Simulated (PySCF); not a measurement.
# Ways to converge the SCF of NaHg, part 2 of 2

PySCF 2.14.0; each run moves one setting of the base script, with the edits that it forces. The steps go on from the part before.

## Step 4: Convergence threshold 1e-05 hartree

Run 2 changes convergence threshold: default → 1e-05 hartree.

Input file input.py:

```python
from pyscf import gto, scf, mcscf

mol = gto.M(
    atom='Na 0 0 0; Hg 0 0 2.803',
    basis='def2-svp',
    ecp={'Hg': 'def2-svp'},
    charge=0,
    spin=1,
    verbose=4,
)
mf = scf.ROHF(mol)
mf.conv_tol = 1e-05
mf.kernel()
mc = mcscf.CASSCF(mf, 5, 5)
mc.kernel()
mc.analyze()
mf.dip_moment()
print('orbital energies (hartree):', mf.mo_energy[..., max(0, mol.nelec[1]-3):mol.nelec[0]+3].round(4))
```

Run with:

```
$ OMP_NUM_THREADS=1 python input.py
```

The program printed:

```text
[... 29 set-up lines left out, the same as in an earlier log ...]
SCF conv_tol = 1e-05
[... 5 set-up lines left out, the same as in an earlier log ...]
Set gradient conv threshold to 0.00316228
init E= -302.160308556506
  HOMO = -0.408402452646658  LUMO = -0.370106382279434  gap/eV = 1.04209
cycle= 1 E= -313.846554081748  delta_E= -11.7  |g|= 1.38  |ddm|= 11.3
  HOMO = -0.0139652755392703  LUMO = 0.0631261838395567  gap/eV = 2.09777
cycle= 2 E= -314.11544295803  delta_E= -0.269  |g|= 0.995  |ddm|= 3.28
  HOMO = -0.0354846936302096  LUMO = 0.04377410082835  gap/eV = 2.15674
cycle= 3 E= -314.324670165849  delta_E= -0.209  |g|= 0.0579  |ddm|=  1.1
  HOMO = -0.0626851281915037  LUMO = 0.0430464651684455  gap/eV = 2.87710
cycle= 4 E= -314.327260947368  delta_E= -0.00259  |g|= 0.0243  |ddm|= 0.402
  HOMO = -0.0613259455615065  LUMO = 0.0460106952585574  gap/eV = 2.92078
cycle= 5 E= -314.32769204219  delta_E= -0.000431  |g|= 0.0112  |ddm|= 0.106
  HOMO = -0.0602266805846767  LUMO = 0.0481385031057364  gap/eV = 2.94877
cycle= 6 E= -314.327828453805  delta_E= -0.000136  |g|= 0.00265  |ddm|= 0.0999
  HOMO = -0.060313542447588  LUMO = 0.0479306900952802  gap/eV = 2.94548
cycle= 7 E= -314.327835046848  delta_E= -6.59e-06  |g|= 0.000612  |ddm|= 0.0162
  HOMO = -0.0604408562900787  LUMO = 0.0479589334620604  gap/eV = 2.94971
Extra cycle  E= -314.327835243969  delta_E= -1.97e-07  |g|= 0.000239  |ddm|= 0.00123
converged SCF energy = -314.327835243969

******** <class 'pyscf.mcscf.mc1step.CASSCF'> ********
CAS (3e+2e, 5o), ncore = 13, nvir = 29
max_cycle_macro = 50
max_cycle_micro = 4
conv_tol = 1e-07
conv_tol_grad = None
orbital rotation max_stepsize = 0.02
orbital rotation threshold for CI restart = 0.01
augmented hessian ah_max_cycle = 30
augmented hessian ah_conv_tol = 1e-12
augmented hessian ah_linear dependence = 1e-14
augmented hessian ah_level shift = 1e-08
augmented hessian ah_start_tol = 2.5
augmented hessian ah_start_cycle = 3
augmented hessian ah_grad_trust_region = 3
kf_trust_region = 3
kf_interval = 4
ci_response_space = 4
ci_grad_trust_region = 3
with_dep4 0
natorb = False
canonicalization = True
sorting_mo_energy = False
ao2mo_level = 2
internal_rotation = False
******** <class 'pyscf.fci.direct_spin1.FCISolver'> ********
max. cycles = 50
conv_tol = 1e-08
davidson only = False
linear dependence = 1e-12
level shift = 0.001
max iter space = 12
nroots = 1
pspace_size = 400
spin = None
CASCI E = -314.332671687796  S^2 = 0.7500000
Set conv_tol_grad to 0.000316228
macro iter   1 ( 21 JK    4 micro), CASSCF E = -314.343904341867  dE = -1.12326541e-02  S^2 = 0.7500000
               |grad[o]|=0.00979  |grad[c]|=0.0188  |ddm|=0.0279  |maxRot[o]|=0.308
macro iter   2 ( 19 JK    4 micro), CASSCF E = -314.347073752721  dE = -3.16941085e-03  S^2 = 0.7500000
               |grad[o]|=0.0112  |grad[c]|=0.0236  |ddm|=0.0162  |maxRot[o]|=0.214
macro iter   3 ( 15 JK    4 micro), CASSCF E = -314.347395217005  dE = -3.21464284e-04  S^2 = 0.7500000
               |grad[o]|=0.0113  |grad[c]|=0.00125  |ddm|=0.00523  |maxRot[o]|=0.0481
macro iter   4 ( 12 JK    3 micro), CASSCF E = -314.347405070932  dE = -9.85392694e-06  S^2 = 0.7500000
               |grad[o]|=0.000793  |grad[c]|=0.000621  |ddm|=0.000473  |maxRot[o]|=0.0111
macro iter   5 (  3 JK    1 micro), CASSCF E = -314.347405293634  dE = -2.22702567e-07  S^2 = 0.7500000
               |grad[o]|=0.000126  |grad[c]|=6.68e-05  |ddm|=2.2e-05  |maxRot[o]|=0.00199
macro iter   6 (  3 JK    1 micro), CASSCF E = -314.347405298680  dE = -5.04587661e-09  S^2 = 0.7500000
               |grad[o]|=3e-05  |grad[c]|=3.94e-05  |ddm|=1.67e-05  |maxRot[o]|=0.000171
1-step CASSCF converged in   6 macro ( 73 JK  17 micro) steps
CASSCF canonicalization
Density matrix diagonal elements [1.99172808 1.97640216 0.99976794 0.01605091 0.01605091]
CASSCF energy = -314.347405298680
CASCI E = -314.347405298680  E(CI) = -5.48637512493349  S^2 = 0.7500000
Natural occ [1.99172808 1.97643576 0.99973434 0.01605091 0.01605091]
Natural orbital (expansion on meta-Lowdin AOs) in CAS space
               #1        #2        #3        #4        #5
0 Na 1s          0.00000   0.00058   0.00105  -0.00000  -0.00000
0 Na 2s          0.00000   0.00340   0.00985   0.00000   0.00000
0 Na 3s          0.00000   0.21302   0.94762   0.00000   0.00000
0 Na 4s          0.00000   0.01648   0.01207   0.00000   0.00000
0 Na 2px        -0.00000   0.00000   0.00000  -0.00063   0.00042
0 Na 2py         0.00000  -0.00000  -0.00000   0.00042   0.00063
0 Na 2pz         0.00000   0.00185  -0.00229   0.00000   0.00000
0 Na 3px        -0.00000   0.00000  -0.00000  -0.19332   0.12912
0 Na 3py         0.00000  -0.00000   0.00000   0.13328   0.19955
0 Na 3pz        -0.00000   0.00207  -0.01049  -0.00000  -0.00000
0 Na 3dxy        0.04012  -0.00000   0.00000   0.00000  -0.00000
0 Na 3dyz        0.00000  -0.00000   0.00000   0.13477   0.20179
0 Na 3dz^2      -0.00000  -0.02343   0.05521  -0.00000  -0.00000
0 Na 3dxz       -0.00000   0.00000  -0.00000  -0.19089   0.12749
0 Na 3dx2-y2    -0.00126   0.00000  -0.00000  -0.00000   0.00000
1 Hg 5s          0.00000   0.02817  -0.00692  -0.00000  -0.00000
1 Hg 6s          0.00000   0.90958  -0.24600   0.00000   0.00000
1 Hg 7s          0.00000   0.00305  -0.13567   0.00000   0.00000
1 Hg 8s          0.00000   0.03263  -0.04504   0.00000   0.00000
1 Hg 9s         -0.00000  -0.00049   0.01459  -0.00000  -0.00000
1 Hg 10s        -0.00000  -0.07243  -0.01294   0.00000   0.00000
1 Hg 5px         0.00000  -0.00000   0.00000  -0.14385   0.09606
1 Hg 5py        -0.00000   0.00000  -0.00000   0.09606   0.14385
1 Hg 5pz         0.00000   0.00117   0.07436   0.00000   0.00000
1 Hg 6px         0.00000  -0.00000  -0.00000  -0.67402   0.45012
1 Hg 6py         0.00000  -0.00000   0.00000   0.44743   0.66999
1 Hg 6pz        -0.00000  -0.06469  -0.08482   0.00000   0.00000
1 Hg 7px         0.00000  -0.00000  -0.00000  -0.31016   0.20715
1 Hg 7py        -0.00000   0.00000   0.00000   0.20098   0.30093
1 Hg 7pz        -0.00000  -0.09860  -0.05250   0.00000   0.00000
1 Hg 5dxy       -0.00000  -0.29693  -0.04063  -0.00000  -0.00000
1 Hg 5dyz        0.00000  -0.00000  -0.00000  -0.00977   0.00653
1 Hg 5dz^2      -0.01802   0.00000   0.00000   0.00000  -0.00000
1 Hg 5dxz        0.85944  -0.00000   0.00000  -0.00000   0.00000
1 Hg 5dx2-y2    -0.00000   0.00000   0.00000   0.00651   0.00975
1 Hg 6dxy       -0.00000  -0.13134  -0.01006  -0.00000  -0.00000
1 Hg 6dyz       -0.00000   0.00000  -0.00000  -0.01512   0.01009
1 Hg 6dz^2       0.01077  -0.00000  -0.00000   0.00000  -0.00000
1 Hg 6dxz        0.50923  -0.00000   0.00000   0.00000  -0.00000
1 Hg 6dx2-y2     0.00000  -0.00000   0.00000  -0.04446  -0.06657
1 Hg 5f-3        0.00048  -0.00000   0.00000   0.00000  -0.00000
1 Hg 5f-2        0.00000  -0.00000  -0.00000   0.09011   0.13494
1 Hg 5f-1        0.00000   0.00097  -0.00048   0.00000   0.00000
1 Hg 5f+0        0.00000  -0.00000  -0.00000   0.13448  -0.08980
1 Hg 5f+1       -0.00000  -0.00000  -0.00000  -0.00000  -0.00000
1 Hg 5f+2        0.00000   0.00000   0.00000   0.16291  -0.11900
1 Hg 5f+3       -0.00000  -0.00000  -0.00000  -0.11900  -0.16291
<mo_coeff-mcscf|mo_coeff-hf>  1      1        1.00000000
<mo_coeff-mcscf|mo_coeff-hf>  2      2        0.99999499
<mo_coeff-mcscf|mo_coeff-hf>  3      3        0.99999775
<mo_coeff-mcscf|mo_coeff-hf>  4      4        0.97410921
<mo_coeff-mcscf|mo_coeff-hf>  5      5        0.97410921
<mo_coeff-mcscf|mo_coeff-hf>  6      6        0.99999994
<mo_coeff-mcscf|mo_coeff-hf>  7      7        0.99999520
<mo_coeff-mcscf|mo_coeff-hf>  8      9        0.98618002
<mo_coeff-mcscf|mo_coeff-hf>  9      8        0.98618002
<mo_coeff-mcscf|mo_coeff-hf>  10     11       0.97371858
<mo_coeff-mcscf|mo_coeff-hf>  11     12       0.97371858
<mo_coeff-mcscf|mo_coeff-hf>  12     13       0.99972654
<mo_coeff-mcscf|mo_coeff-hf>  13     10       0.94642723
<mo_coeff-mcscf|mo_coeff-hf>  14     14       0.99971151
<mo_coeff-mcscf|mo_coeff-hf>  15     15       0.94635697
<mo_coeff-mcscf|mo_coeff-hf>  16     16       0.99997736
<mo_coeff-mcscf|mo_coeff-hf>  17     17       0.67543886
<mo_coeff-mcscf|mo_coeff-hf>  17     21       0.46790466
<mo_coeff-mcscf|mo_coeff-hf>  17     35      -0.43732544
<mo_coeff-mcscf|mo_coeff-hf>  18     18       0.67543886
<mo_coeff-mcscf|mo_coeff-hf>  18     20      -0.46790466
<mo_coeff-mcscf|mo_coeff-hf>  18     36       0.43732544
<mo_coeff-mcscf|mo_coeff-hf>  19     19       0.99998941
<mo_coeff-mcscf|mo_coeff-hf>  20     18       0.58671995
<mo_coeff-mcscf|mo_coeff-hf>  20     20       0.78911813
<mo_coeff-mcscf|mo_coeff-hf>  21     17      -0.58671995
<mo_coeff-mcscf|mo_coeff-hf>  21     21       0.78911813
<mo_coeff-mcscf|mo_coeff-hf>  22     22       0.99999572
<mo_coeff-mcscf|mo_coeff-hf>  23     23       0.99996411
<mo_coeff-mcscf|mo_coeff-hf>  24     24       0.99998164
<mo_coeff-mcscf|mo_coeff-hf>  25     26       0.99444603
<mo_coeff-mcscf|mo_coeff-hf>  26     25       0.99444525
<mo_coeff-mcscf|mo_coeff-hf>  27     28       0.96006163
<mo_coeff-mcscf|mo_coeff-hf>  28     27       0.96006163
<mo_coeff-mcscf|mo_coeff-hf>  29     29       0.99999427
<mo_coeff-mcscf|mo_coeff-hf>  30     30       0.42678459
<mo_coeff-mcscf|mo_coeff-hf>  30     31       0.90435310
<mo_coeff-mcscf|mo_coeff-hf>  31     30       0.90433988
<mo_coeff-mcscf|mo_coeff-hf>  31     31      -0.42677835
<mo_coeff-mcscf|mo_coeff-hf>  32     33       0.82870477
<mo_coeff-mcscf|mo_coeff-hf>  32     36      -0.40745858
<mo_coeff-mcscf|mo_coeff-hf>  33     34       0.82870477
<mo_coeff-mcscf|mo_coeff-hf>  33     35      -0.40745858
<mo_coeff-mcscf|mo_coeff-hf>  34     32       0.99998376
<mo_coeff-mcscf|mo_coeff-hf>  35     34       0.50874745
<mo_coeff-mcscf|mo_coeff-hf>  35     35       0.73090617
<mo_coeff-mcscf|mo_coeff-hf>  36     33       0.50874745
<mo_coeff-mcscf|mo_coeff-hf>  36     36       0.73090617
<mo_coeff-mcscf|mo_coeff-hf>  37     37       0.99999951
<mo_coeff-mcscf|mo_coeff-hf>  38     41       0.77749279
<mo_coeff-mcscf|mo_coeff-hf>  38     43       0.54844307
<mo_coeff-mcscf|mo_coeff-hf>  39     40       0.77749279
<mo_coeff-mcscf|mo_coeff-hf>  39     44       0.54844307
<mo_coeff-mcscf|mo_coeff-hf>  40     39       0.98513153
<mo_coeff-mcscf|mo_coeff-hf>  41     38       0.98513153
<mo_coeff-mcscf|mo_coeff-hf>  42     42       0.99999973
<mo_coeff-mcscf|mo_coeff-hf>  43     40      -0.54390584
<mo_coeff-mcscf|mo_coeff-hf>  43     43      -0.50222494
<mo_coeff-mcscf|mo_coeff-hf>  43     44       0.63339496
<mo_coeff-mcscf|mo_coeff-hf>  44     41      -0.54390584
<mo_coeff-mcscf|mo_coeff-hf>  44     43       0.63339496
<mo_coeff-mcscf|mo_coeff-hf>  44     44       0.50222494
<mo_coeff-mcscf|mo_coeff-hf>  45     45       0.99999991
<mo_coeff-mcscf|mo_coeff-hf>  46     46       1.00000000
<mo_coeff-mcscf|mo_coeff-hf>  47     47       1.00000000
** Largest CI components **
  [alpha occ-orbitals] [beta occ-orbitals]            CI coefficient
  [0 1 2]              [0 1]                          -0.991932171028
 ** Mulliken pop on meta-lowdin orthogonal AOs  **
 ** Mulliken pop  **
pop of  0 Na 1s           2.00000
pop of  0 Na 2s           1.99973
pop of  0 Na 3s           1.03569
pop of  0 Na 4s           0.02688
pop of  0 Na 2px          1.99998
pop of  0 Na 2py          1.99998
pop of  0 Na 2pz          1.99991
pop of  0 Na 3px          0.03388
pop of  0 Na 3py          0.01898
pop of  0 Na 3pz          0.01908
pop of  0 Na 3dxy         0.00321
pop of  0 Na 3dyz         0.03843
pop of  0 Na 3dz^2        0.03133
pop of  0 Na 3dxz         0.08227
pop of  0 Na 3dx2-y2      0.00709
pop of  1 Hg 5s           1.78113
pop of  1 Hg 6s           1.89617
pop of  1 Hg 7s           0.02339
pop of  1 Hg 8s           0.04527
pop of  1 Hg 9s           0.00113
pop of  1 Hg 10s          0.18795
pop of  1 Hg 5px          1.65564
pop of  1 Hg 5py          1.65564
pop of  1 Hg 5pz          1.66584
pop of  1 Hg 6px          0.23117
pop of  1 Hg 6py          0.22843
pop of  1 Hg 6pz          0.25893
pop of  1 Hg 7px          0.14374
pop of  1 Hg 7py          0.12180
pop of  1 Hg 7pz          0.19822
pop of  1 Hg 5dxy         1.46988
pop of  1 Hg 5dyz         1.46951
pop of  1 Hg 5dz^2        1.47894
pop of  1 Hg 5dxz         1.47181
pop of  1 Hg 5dx2-y2      1.47897
pop of  1 Hg 6dxy         0.33563
pop of  1 Hg 6dyz         0.39875
pop of  1 Hg 6dz^2        0.51397
pop of  1 Hg 6dxz         0.51671
pop of  1 Hg 6dx2-y2      0.47274
pop of  1 Hg 5f-3         0.00000
pop of  1 Hg 5f-2         0.00042
pop of  1 Hg 5f-1         0.00000
pop of  1 Hg 5f+0         0.00044
pop of  1 Hg 5f+1         0.00000
pop of  1 Hg 5f+2         0.00065
pop of  1 Hg 5f+3         0.00065
 ** Mulliken atomic charges  **
charge of    0Na =     -0.29644
charge of    1Hg =      0.29644
Mulliken spin population analysis on meta-Lowdin AOs:
 ** Mulliken pop on meta-lowdin orthogonal AOs  **
 ** Mulliken pop  **
pop of  0 Na 1s           0.00000
pop of  0 Na 2s           0.00010
pop of  0 Na 3s           0.89918
pop of  0 Na 4s           0.00015
pop of  0 Na 2px         -0.00000
pop of  0 Na 2py         -0.00000
pop of  0 Na 2pz          0.00001
pop of  0 Na 3px          0.00000
pop of  0 Na 3py          0.00000
pop of  0 Na 3pz          0.00011
pop of  0 Na 3dxy         0.00000
pop of  0 Na 3dyz         0.00000
pop of  0 Na 3dz^2        0.00304
pop of  0 Na 3dxz         0.00000
pop of  0 Na 3dx2-y2      0.00000
pop of  1 Hg 5s           0.00005
pop of  1 Hg 6s           0.05911
pop of  1 Hg 7s           0.01840
pop of  1 Hg 8s           0.00202
pop of  1 Hg 9s           0.00021
pop of  1 Hg 10s          0.00018
pop of  1 Hg 5px          0.00000
pop of  1 Hg 5py          0.00000
pop of  1 Hg 5pz          0.00553
pop of  1 Hg 6px          0.00000
pop of  1 Hg 6py          0.00000
pop of  1 Hg 6pz          0.00723
pop of  1 Hg 7px          0.00000
pop of  1 Hg 7py          0.00000
pop of  1 Hg 7pz          0.00279
pop of  1 Hg 5dxy         0.00176
pop of  1 Hg 5dyz        -0.00000
pop of  1 Hg 5dz^2        0.00000
pop of  1 Hg 5dxz         0.00003
pop of  1 Hg 5dx2-y2     -0.00000
pop of  1 Hg 6dxy         0.00011
pop of  1 Hg 6dyz         0.00000
pop of  1 Hg 6dz^2        0.00000
pop of  1 Hg 6dxz         0.00001
pop of  1 Hg 6dx2-y2      0.00000
pop of  1 Hg 5f-3         0.00000
pop of  1 Hg 5f-2         0.00000
pop of  1 Hg 5f-1         0.00000
pop of  1 Hg 5f+0         0.00000
pop of  1 Hg 5f+1         0.00000
pop of  1 Hg 5f+2         0.00000
pop of  1 Hg 5f+3         0.00000
 ** Mulliken atomic charges  **
charge of    0Na =     10.09742
charge of    1Hg =     19.90258
spop of 0 Na 1s         0.00000
spop of 0 Na 2s         0.00010
spop of 0 Na 3s         0.89918
spop of 0 Na 4s         0.00015
spop of 0 Na 2px       -0.00000
spop of 0 Na 2py       -0.00000
spop of 0 Na 2pz        0.00001
spop of 0 Na 3px        0.00000
spop of 0 Na 3py        0.00000
spop of 0 Na 3pz        0.00011
spop of 0 Na 3dxy       0.00000
spop of 0 Na 3dyz       0.00000
spop of 0 Na 3dz^2      0.00304
spop of 0 Na 3dxz       0.00000
spop of 0 Na 3dx2-y2    0.00000
spop of 1 Hg 5s         0.00005
spop of 1 Hg 6s         0.05911
spop of 1 Hg 7s         0.01840
spop of 1 Hg 8s         0.00202
spop of 1 Hg 9s         0.00021
spop of 1 Hg 10s        0.00018
spop of 1 Hg 5px        0.00000
spop of 1 Hg 5py        0.00000
spop of 1 Hg 5pz        0.00553
spop of 1 Hg 6px        0.00000
spop of 1 Hg 6py        0.00000
spop of 1 Hg 6pz        0.00723
spop of 1 Hg 7px        0.00000
spop of 1 Hg 7py        0.00000
spop of 1 Hg 7pz        0.00279
spop of 1 Hg 5dxy       0.00176
spop of 1 Hg 5dyz      -0.00000
spop of 1 Hg 5dz^2      0.00000
spop of 1 Hg 5dxz       0.00003
spop of 1 Hg 5dx2-y2   -0.00000
spop of 1 Hg 6dxy       0.00011
spop of 1 Hg 6dyz       0.00000
spop of 1 Hg 6dz^2      0.00000
spop of 1 Hg 6dxz       0.00001
spop of 1 Hg 6dx2-y2    0.00000
spop of 1 Hg 5f-3       0.00000
spop of 1 Hg 5f-2       0.00000
spop of 1 Hg 5f-1       0.00000
spop of 1 Hg 5f+0       0.00000
spop of 1 Hg 5f+1       0.00000
spop of 1 Hg 5f+2       0.00000
spop of 1 Hg 5f+3       0.00000
Mulliken atomic spins:
spin of  0Na =      0.90258
spin of  1Hg =      0.09742
Dipole moment(X, Y, Z, Debye):  0.00000, -0.00000,  2.00829
orbital energies (hartree): [-0.6282 -0.6282 -0.3604 -0.0604  0.048   0.048   0.0659]
```

Run time: 4.2 s. Hardware: 1 thread of Arm Neoverse N1, shared host.

Result: E(SCF) = -314.327835 Eh (no change), 7 cycles, E(CAS) − E(SCF) = -0.01957 Eh, μ = 2.01 D (of the SCF density).

Natural occupations of the active orbitals: 1.99, 1.98, 1.00, 0.02, 0.02. All lie within 0.1 of a whole number.

## Step 5: All runs together

The summary covers parts 1 to 2.

```csv
run,E(SCF) (hartree),from base (eV),cycles,SCF dipole (D),after the SCF
base,-314.327835,0,10,2.00,CASSCF correlation -0.533 eV
convergence threshold 1e-07 hartree,-314.327835,0.0000,9,2.00,CASSCF correlation -0.533 eV
convergence threshold 1e-05 hartree,-314.327835,0.0000,7,2.01,CASSCF correlation -0.533 eV
```

Wall time on 1 thread of Arm Neoverse N1, shared host, start-up included: base 4.4 s; convergence threshold 1e-07 hartree 4.8 s; convergence threshold 1e-05 hartree 4.2 s.

Distance from each run's final energy (log10 hartree) by cycle:

```csv
run,cycle 1,cycle 2,cycle 3,cycle 5,cycle 8,cycle 12
base,-0.3,-0.7,-2.5,-3.8,-7.9,done
convergence threshold 1e-07 hartree,-0.3,-0.7,-2.5,-3.8,-7.9,done
convergence threshold 1e-05 hartree,-0.3,-0.7,-2.5,-3.8,done,done
```

In words: The SCF energy stays the same, to the digits that matter, with convergence threshold 1e-07 hartree or convergence threshold 1e-05 hartree.
